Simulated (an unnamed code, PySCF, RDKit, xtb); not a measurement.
# Isomers of C4H4N2OS2, a sample narrowed down, part 2 of 2

A sample of isomers of C4H4N2OS2 is drawn. Aim: find which of them has the lowest free energy at 298.15 K, then its properties. The sample is small against all isomers, and the most stable one of this formula need not be in it.

xtb, the unnamed code and PySCF; isolated molecules. The steps go on from the part before.

**11. c082b at CCSD(T)/def2-SVP**

Contents of input.yaml:

```yaml
crystal:
  periodic: [false, false, false]
  atoms:
    - {symbol: C, position_ang: [2.141254, -0.789484, -1.720057]}
    - {symbol: C, position_ang: [0.839509, -1.510357, -1.564277]}
    - {symbol: C, position_ang: [0.247030, -0.132605, 0.320914]}
    - {symbol: C, position_ang: [-0.240199, 1.469948, 1.680153]}
    - {symbol: "N", position_ang: [-0.682770, 0.809523, 0.646413]}
    - {symbol: N, position_ang: [1.353847, -0.254260, 1.020929]}
    - {symbol: O, position_ang: [-0.071279, -0.965940, -0.690995]}
    - {symbol: S, position_ang: [0.394473, -2.837620, -2.389156]}
    - {symbol: S, position_ang: [1.307910, 0.904771, 2.214081]}
    - {symbol: H, position_ang: [2.620560, -1.118394, -2.648489]}
    - {symbol: H, position_ang: [2.803489, -1.011191, -0.868831]}
    - {symbol: H, position_ang: [1.994180, 0.303452, -1.732848]}
    - {symbol: H, position_ang: [-0.778767, 2.291506, 2.161243]}
basis:
  gaussian: {orbitals: def2-SVP}
correlation: {method: ccsd_t, frozen_orbitals: {S: 5, "N": 1, O: 1, H: 0, C: 1}}
```

Started as:

```bash
$ dft run input.yaml --threads 4 --pin off --max-ram 7830MiB --events-out events.jsonl --progress --plain --runs-dir runs
```

The program printed, shortened:

```text
Warning: RAYON_NUM_THREADS=4 ignored (pool sized by the plan → 4); use --threads N
Functional definition: HF
  name "HF"
[...]
1527 factors; integrals over basis functions are off by at most 1.2e-3 eV
[...]
mean field -30804.73311630 eV, -1132.0530618259 hartree, gradient 3.0e-6 eV, S^2 0.000000; 0 other end points of the search recorded, 0 dependent functions left out; unrestricted orbitals would lower it
17 core orbitals not correlated: weight in the atoms' cores, before any rotation towards them, 1.000 or more for the frozen orbitals, at most 0.000 for the correlated occupied ones
reference -30804.73311630 eV, -1132.0530618259 hartree; 24, 24 occupied and 113, 113 virtual orbitals, 1527 factors
second order -35.02901883 eV of doubles, -0.00000000 eV of singles
cycle   1  -34.83374640 eV  change    2.0e-1 eV  update   1.8e-1
[...]
cycle  11  -36.21917796 eV  change    5.6e-5 eV  update   3.1e-5
perturbative correction -1.57483534 eV, -0.0578741314 hartree
Total energy: -30842.52712960 eV, -1133.4419661972 hartree
```

Wall time 47 s (4 threads of Arm Neoverse V1, shared host); peak memory 1.5 GiB.

For c639b, c082b, c890b the log finds that unrestricted Hartree-Fock orbitals lie lower, a sign to watch the closed-shell reference there.

**12. Putting it together**

Energies in kcal/mol from c639b; G adds the thermal terms to the CCSD(T)/def2-SVP + MP2/def2-TZVPP - MP2/def2-SVP energy. The columns left of the relaxed level are at the tight-binding geometries.

```
label          SMILES     spin  GFN2-xTB  HF/STO-3G  r2SCAN-D4/def2-SVP  r2SCAN-D4/def2-SVP, relaxed  HF/def2-SVP  MP2/def2-SVP  CCSD(T)/def2-SVP + MP2/def2-TZVPP - MP2/def2-SVP    G  share at equilibrium     T1
c639b  OCC(=S)c1ncns1  singlet       0.0        0.0                 0.0                          0.0          0.0           0.0                                               0.0  0.0                99.1 %  0.016
c890b  OCC(=S)c1cnsn1  singlet       3.4        4.7                 6.7                          6.5          7.3           6.0                                               2.7  2.8                 0.9 %  0.016
c082b  CC(=S)Oc1ncsn1  singlet     -13.2      -11.4                 2.5                          1.5         -2.7           4.5                                               3.6  4.8               < 0.1 %  0.018
```

Lowest found: c639b, `OCC(=S)c1ncns1`, a singlet. Bond lengths: C1–C2 1.502 Å, C2–C3 1.456 Å, C3–N5 1.319 Å, C4–N5 1.355 Å, C4–N6 1.323 Å, C1–O7 1.381 Å, C2–S8 1.644 Å, C3–S9 1.745 Å, N6–S9 1.659 Å, O7–H10 0.979 Å, C1–H11 1.112 Å, C1–H12 1.112 Å, C4–H13 1.094 Å. Some angles: C1–C2–C3 116.3°, C1–C2–S8 121.6°, C3–C2–S8 122.0°, C2–C1–O7 115.3°, C2–C3–N5 124.8°, C2–C3–S9 123.7°, N5–C3–S9 111.5°, C3–N5–C4 108.9°, N5–C4–N6 119.7°, C4–N6–S9 108.2°.

```xyz
13

C    -0.7294   -0.6181   -2.9081
C    -1.1078   -0.2477   -1.5030
C    -1.4677   -1.3483   -0.6201
C    -1.8651   -3.3652    0.0943
N    -1.4851   -2.6195   -0.9712
N    -2.1435   -2.7726    1.2437
O    -0.3970    0.4413   -3.7287
S    -1.1126    1.3157   -0.9947
S    -1.9330   -1.1390    1.0482
H    -0.4781    1.2515   -3.1852
H     0.0995   -1.3557   -2.8283
H    -1.5761   -1.2099   -3.3199
H    -1.9441   -4.4537    0.0132
```

**13. Density, orbitals and dipole (PBE0/def2-SVPD)**

Contents of input.yaml:

```yaml
crystal:
  periodic: [false, false, false]
  atoms:
    - {symbol: C, position_ang: [-0.729406, -0.618117, -2.908139]}
    - {symbol: C, position_ang: [-1.107781, -0.247716, -1.503049]}
    - {symbol: C, position_ang: [-1.467724, -1.348307, -0.620056]}
    - {symbol: C, position_ang: [-1.865117, -3.365158, 0.094290]}
    - {symbol: N, position_ang: [-1.485090, -2.619525, -0.971215]}
    - {symbol: "N", position_ang: [-2.143500, -2.772580, 1.243684]}
    - {symbol: O, position_ang: [-0.396982, 0.441328, -3.728699]}
    - {symbol: S, position_ang: [-1.112623, 1.315658, -0.994650]}
    - {symbol: S, position_ang: [-1.933047, -1.139044, 1.048205]}
    - {symbol: H, position_ang: [-0.478134, 1.251495, -3.185239]}
    - {symbol: H, position_ang: [0.099459, -1.355706, -2.828293]}
    - {symbol: H, position_ang: [-1.576129, -1.209862, -3.319935]}
    - {symbol: H, position_ang: [-1.944098, -4.453673, 0.013192]}
basis:
  gaussian: {orbitals: def2-SVPD}
hamiltonian: {xc: pbe0}
output: {forces: true, orbitals: {seedname: orbitals}}
```

Started as:

```bash
$ dft run input.yaml --threads 4 --pin off --max-ram 7830MiB --events-out events.jsonl --progress --plain --runs-dir runs
```

The program printed, shortened:

```text
Warning: RAYON_NUM_THREADS=4 ignored (pool sized by the plan → 4); use --threads N
Functional definition: PBE0
  name "PBE0"
[...]
2017 factors; their error is unknown
[...]
mean field -30879.20016781 eV, -1134.7896754936 hartree, gradient 3.4e-5 eV, S^2 0.000000; 0 other end points of the search recorded, 0 dependent functions left out
[...]
reference -30879.20021669 eV, -1134.7896772897 hartree; 41, 41 occupied and 188, 188 virtual orbitals, 2017 factors
[...]
Atom 8 at    -1.933047    -1.139044     1.048205 Å, force     0.083407    -0.327269    -0.393759 eV/Å
Atom 9 at    -0.478134     1.251495    -3.185239 Å, force     0.058940    -0.126826    -0.248108 eV/Å
Atom 10 at     0.099459    -1.355706    -2.828293 Å, force    -0.052622     0.128447    -0.041427 eV/Å
Atom 11 at    -1.576129    -1.209862    -3.319935 Å, force     0.083171     0.116654    -0.001013 eV/Å
Atom 12 at    -1.944098    -4.453673     0.013192 Å, force     0.012827     0.114123    -0.006466 eV/Å
Dipole moment:    -0.061263    -0.201951     0.154171 e Å
```

Wall time 8.4 s (4 threads of Arm Neoverse V1, shared host); peak memory 0.95 GiB.

**14. Electronic excitations (TD-PBE0/def2-SVPD)**

An in-house driver calls PySCF's response routines at TD-PBE0/def2-SVPD; it has no typed input.

The program printed:

```text
coarse grid: 13288 points
cycle   1  E = -1134.5715220989  dE =  1.630e+00  |g| = 6.779e-01  |ddm| = 6.988e+00
cycle   2  E = -1134.2647738891  dE =  3.067e-01  |g| = 1.359e+00  |ddm| = 3.113e+00
cycle   3  E = -1134.6661602650  dE = -4.014e-01  |g| = 1.510e-01  |ddm| = 2.531e+00
cycle   4  E = -1134.6695342938  dE = -3.374e-03  |g| = 1.021e-01  |ddm| = 5.536e-01
cycle   5  E = -1134.6719495983  dE = -2.415e-03  |g| = 3.876e-02  |ddm| = 2.590e-01
cycle   6  E = -1134.6723127458  dE = -3.631e-04  |g| = 1.001e-02  |ddm| = 7.940e-02
cycle   7  E = -1134.6723345559  dE = -2.181e-05  |g| = 3.181e-03  |ddm| = 1.939e-02
cycle   8  E = -1134.6723369576  dE = -2.402e-06  |g| = 1.082e-03  |ddm| = 9.409e-03
final grid: 123008 points
cycle   9  E = -1134.7896685675  dE = -1.313e-05  |g| = 1.321e-02  |ddm| = 1.695e-01
cycle  10  E = -1134.7895214236  dE =  1.471e-04  |g| = 2.653e-02  |ddm| = 6.633e-02
cycle  11  E = -1134.7897103236  dE = -1.889e-04  |g| = 2.766e-03  |ddm| = 5.239e-02
cycle  12  E = -1134.7897122032  dE = -1.880e-06  |g| = 7.356e-04  |ddm| = 5.765e-03
cycle  13  E = -1134.7897123148  dE = -1.116e-07  |g| = 3.163e-04  |ddm| = 1.638e-03
cycle  14  E = -1134.7897123379  dE = -2.309e-08  |g| = 6.495e-05  |ddm| = 5.057e-04
cycle  15  E = -1134.7897123388  dE = -8.636e-10  |g| = 2.850e-05  |ddm| = 1.776e-04
converged SCF energy = -1134.7897123388

Static polarisability (au): isotropic 108.469, principal 63.348 114.353 147.706

Singlet excitations
state   eV       nm        f      main configurations
  1   2.3782    521.3   0.00000   H->L 0.99
  2   3.6354    341.0   0.07056   H-2->L 0.94
  3   3.8357    323.2   0.11531   H-1->L 0.89
  4   3.8628    321.0   0.00044   H-3->L 0.98
  5   4.4482    278.7   0.00075   H-5->L 0.98
  6   4.8366    256.3   0.12239   H-4->L 0.92
  7   5.5204    224.6   0.00010   H->L+1 0.95
  8   5.6315    220.2   0.00007   H-7->L 0.94

Triplet excitations (Tamm-Dancoff, eV): 1.9623 2.3757 3.2079
```

The roots found:

```
excited state  energy (eV)  strength
            1        2.378    0.0000
            2        3.635    0.0706
            3        3.836    0.1153
            4        3.863    0.0004
            5        4.448    0.0008
            6        4.837    0.1224
            7        5.520    0.0001
            8        5.631    0.0001
```

**15. NMR shieldings (GIAO PBE0/pcSseg-1)**

An in-house driver calls PySCF's response routines at GIAO PBE0/pcSseg-1; it has no typed input.

The program printed:

```text
coarse grid: 13288 points
cycle   1  E = -1135.0077984636  dE =  1.711e+00  |g| = 7.177e-01  |ddm| = 3.933e+00
cycle   2  E = -1134.6644437260  dE =  3.434e-01  |g| = 1.442e+00  |ddm| = 2.390e+00
cycle   3  E = -1135.1069967676  dE = -4.426e-01  |g| = 1.619e-01  |ddm| = 1.817e+00
cycle   4  E = -1135.1112008416  dE = -4.204e-03  |g| = 1.026e-01  |ddm| = 2.752e-01
cycle   5  E = -1135.1134406936  dE = -2.240e-03  |g| = 4.551e-02  |ddm| = 1.532e-01
cycle   6  E = -1135.1139275879  dE = -4.869e-04  |g| = 1.255e-02  |ddm| = 5.347e-02
cycle   7  E = -1135.1139616126  dE = -3.402e-05  |g| = 3.426e-03  |ddm| = 1.231e-02
cycle   8  E = -1135.1139641423  dE = -2.530e-06  |g| = 1.324e-03  |ddm| = 4.368e-03
final grid: 123008 points
cycle   9  E = -1135.1784082590  dE = -1.254e-05  |g| = 1.360e-02  |ddm| = 3.659e-02
cycle  10  E = -1135.1782675846  dE =  1.407e-04  |g| = 2.672e-02  |ddm| = 3.998e-02
cycle  11  E = -1135.1784491141  dE = -1.815e-04  |g| = 2.967e-03  |ddm| = 3.173e-02
cycle  12  E = -1135.1784512603  dE = -2.146e-06  |g| = 7.250e-04  |ddm| = 3.770e-03
cycle  13  E = -1135.1784513611  dE = -1.007e-07  |g| = 3.364e-04  |ddm| = 9.322e-04
cycle  14  E = -1135.1784513859  dE = -2.480e-08  |g| = 6.314e-05  |ddm| = 3.514e-04
cycle  15  E = -1135.1784513867  dE = -8.663e-10  |g| = 2.373e-05  |ddm| = 9.472e-05
converged SCF energy = -1135.1784513867

GIAO shielding tensors (ppm)
atom      isotropic    diamagn.    paramagn.     s11        s22        s33       span
  0 C      105.678     244.450    -138.771     73.986    116.342    126.707     52.721
  1 C      -63.436     262.016    -325.452   -245.929    -66.325    121.948    367.877
  2 C      -11.783     263.294    -275.077    -89.408     -9.942     64.001    153.409
  3 C       13.636     252.975    -239.339    -60.813     24.724     76.997    137.810
  4 N      -80.534     328.066    -408.601   -380.417    -66.444    205.258    585.674
  5 N      -97.593     336.567    -434.160   -322.774   -158.504    188.499    511.273
  6 O      306.210     386.871     -80.661    280.376    285.035    353.219     72.843
  7 S     -309.253    1059.144   -1368.397  -1383.888   -329.376    785.506   2169.394
  8 S       26.316    1058.224   -1031.908   -168.693     47.469    200.173    368.866
  9 H       27.340      32.759      -5.419     16.172     25.649     40.199     24.027
 10 H       25.636      29.144      -3.508     20.169     26.497     30.242     10.073
 11 H       25.612      26.632      -1.020     20.126     26.468     30.243     10.118
 12 H       22.281      25.976      -3.695     18.406     22.906     25.532      7.125
```

Isotropic shieldings, averaged over atoms that the bond graph makes equivalent (absolute, not shifts):

```
   atoms  shielding (ppm)
      C1            105.7
      C2            -63.4
      C3            -11.8
      C4             13.6
      N5            -80.5
      N6            -97.6
      O7            306.2
      S8           -309.3
      S9             26.3
     H10            27.34
H11, H12            25.62
     H13            22.28
```

**16. The cation at the same geometry (PBE0/def2-SVPD)**

input.yaml, as its differences from that of step 13:

```diff
@@ -8,3 +8,3 @@
     - {symbol: N, position_ang: [-1.485090, -2.619525, -0.971215]}
-    - {symbol: "N", position_ang: [-2.143500, -2.772580, 1.243684]}
+    - {symbol: N, position_ang: [-2.143500, -2.772580, 1.243684]}
     - {symbol: O, position_ang: [-0.396982, 0.441328, -3.728699]}
@@ -17,4 +17,9 @@
 basis:
-  gaussian: {orbitals: def2-SVPD}
-hamiltonian: {xc: pbe0}
-output: {forces: true, orbitals: {seedname: orbitals}}
+  gaussian:
+    orbitals: def2-SVPD
+total_charge: 1
+magnetization:
+  spin_polarized: true
+  initial_magnetization: 1
+hamiltonian:
+  xc: pbe0
```

Started as:

```bash
$ dft run input.yaml --threads 4 --pin off --max-ram 7830MiB --events-out events.jsonl --progress --plain --runs-dir runs
```

The program printed, shortened:

```text
Warning: RAYON_NUM_THREADS=4 ignored (pool sized by the plan → 4); use --threads N
[... 2 set-up lines as earlier in the session ...]
[...]
2017 factors; their error is unknown
[...]
mean field -30869.64468080 eV, -1134.4385178227 hartree, gradient 1.2e-5 eV, S^2 0.759491; 5 other end points of the search recorded, 0 dependent functions left out
reference -30869.64473854 eV, -1134.4385199446 hartree; 41, 40 occupied and 188, 189 virtual orbitals, 2017 factors
Total energy: -30869.64473854 eV, -1134.4385199446 hartree
```

Wall time 41 s (4 threads of Arm Neoverse V1, shared host); peak memory 1.8 GiB.

Difference from the parent: 9.56 eV.

**17. The anion at the same geometry (PBE0/def2-SVPD)**

input.yaml, as its differences from that of step 16:

```diff
@@ -8,3 +8,3 @@
     - {symbol: N, position_ang: [-1.485090, -2.619525, -0.971215]}
-    - {symbol: N, position_ang: [-2.143500, -2.772580, 1.243684]}
+    - {symbol: "N", position_ang: [-2.143500, -2.772580, 1.243684]}
     - {symbol: O, position_ang: [-0.396982, 0.441328, -3.728699]}
@@ -17,9 +17,6 @@
 basis:
-  gaussian:
-    orbitals: def2-SVPD
-total_charge: 1
-magnetization:
-  spin_polarized: true
-  initial_magnetization: 1
-hamiltonian:
-  xc: pbe0
+  gaussian: {orbitals: def2-SVPD}
+total_charge: -1
+magnetization: {spin_polarized: true, initial_magnetization: 1}
+scf: {lower_state_search: off}
+hamiltonian: {xc: {name: PBE0}}
```

Started as:

```bash
$ dft run input.yaml --threads 4 --pin off --max-ram 7830MiB --events-out events.jsonl --progress --plain --runs-dir runs
```

The program printed, shortened:

```text
Warning: RAYON_NUM_THREADS=4 ignored (pool sized by the plan → 4); use --threads N
[... 2 set-up lines as earlier in the session ...]
[...]
2017 factors; their error is unknown
[...]
mean field -30881.33432613 eV, -1134.8681043650 hartree, gradient 6.2e-6 eV, S^2 0.759368; 0 other end points of the search recorded, 0 dependent functions left out
reference -30881.33436797 eV, -1134.8681059027 hartree; 42, 41 occupied and 187, 188 virtual orbitals, 2017 factors
Total energy: -30881.33436797 eV, -1134.8681059027 hartree
Checks for a lower state left out: stability, starts, cluster_reference, orbital_swaps, neighbouring_geometries, increment
```

Wall time 8.4 s (4 threads of Arm Neoverse V1, shared host); peak memory 1 GiB.

Parent less the species with the added electron: 2.13 eV.

**18. The triplet at the same geometry (PBE0/def2-SVPD)**

input.yaml, as its differences from that of step 17:

```diff
@@ -8,3 +8,3 @@
     - {symbol: N, position_ang: [-1.485090, -2.619525, -0.971215]}
-    - {symbol: "N", position_ang: [-2.143500, -2.772580, 1.243684]}
+    - {symbol: N, position_ang: [-2.143500, -2.772580, 1.243684]}
     - {symbol: O, position_ang: [-0.396982, 0.441328, -3.728699]}
@@ -18,5 +18,3 @@
   gaussian: {orbitals: def2-SVPD}
-total_charge: -1
-magnetization: {spin_polarized: true, initial_magnetization: 1}
-scf: {lower_state_search: off}
+magnetization: {spin_polarized: true, initial_magnetization: 2}
 hamiltonian: {xc: {name: PBE0}}
```

Started as:

```bash
$ dft run input.yaml --threads 4 --pin off --max-ram 7830MiB --events-out events.jsonl --progress --plain --runs-dir runs
```

The program printed, shortened:

```text
Warning: RAYON_NUM_THREADS=4 ignored (pool sized by the plan → 4); use --threads N
[... 2 set-up lines as earlier in the session ...]
[...]
2017 factors; their error is unknown
[...]
mean field -30877.19161498 eV, -1134.7158625384 hartree, gradient 4.8e-6 eV, S^2 2.018815; 2 other end points of the search recorded, 0 dependent functions left out
reference -30877.19166428 eV, -1134.7158643502 hartree; 42, 40 occupied and 187, 189 virtual orbitals, 2017 factors
Total energy: -30877.19166428 eV, -1134.7158643502 hartree
```

Wall time 23 s (4 threads of Arm Neoverse V1, shared host); peak memory 1.3 GiB.

It lies 2.01 eV above the singlet.

**19. Summary of results**

This closing draws on all 2 parts.

| quantity | value |
| --- | --- |
| lowest structure found | OCC(=S)c1ncns1, singlet |
| next finalist | OCC(=S)c1cnsn1, singlet, 2.8 kcal/mol higher in G |
| share at equilibrium, among the finalists | 99.1 % |
| funnel | 11 starts, 11 minima at GFN2-xTB, 10 screening runs, 4 relaxed, 3 ranked |
| dipole moment (PBE0/def2-SVPD) | 1.26 D |
| HOMO energy (PBE0/def2-SVPD) | -7.73 eV |
| LUMO energy (PBE0/def2-SVPD) | -3.81 eV |
| HOMO–LUMO gap (PBE0/def2-SVPD) | 3.92 eV |
| lowest excitation (TD-PBE0/def2-SVPD) | 2.38 eV (f = 0.000) |
| strongest of the states computed, same level | 4.84 eV (f = 0.122) |
| lowest triplet excitation, same level, Tamm-Dancoff | 1.96 eV |
| vertical ionisation energy | 9.56 eV |
| vertical electron affinity | 2.13 eV |
| vertical triplet less singlet | +2.01 eV |

In words: The lowest structure found is `OCC(=S)c1ncns1`. The margin, 2.8 kcal/mol, is modest. r2SCAN-D4/def2-SVP, r2SCAN-D4/def2-SVP, relaxed and MP2/def2-SVP already put its bonding pattern lowest among the structures in one piece; GFN2-xTB, HF/STO-3G and HF/def2-SVP favour the singlet CC(=S)Oc1ncsn1. 3 minima inside the window were never screened. The search is not exhaustive (a finite list of starts, one conformer a finalist), so a lower isomer can't be ruled out. Only 4 drawn patterns were tried, so whole families of isomers are missing, and the result ranks this sample alone. The lowest isomer need not be the one that is made and kept in a bottle, which depends on barriers.
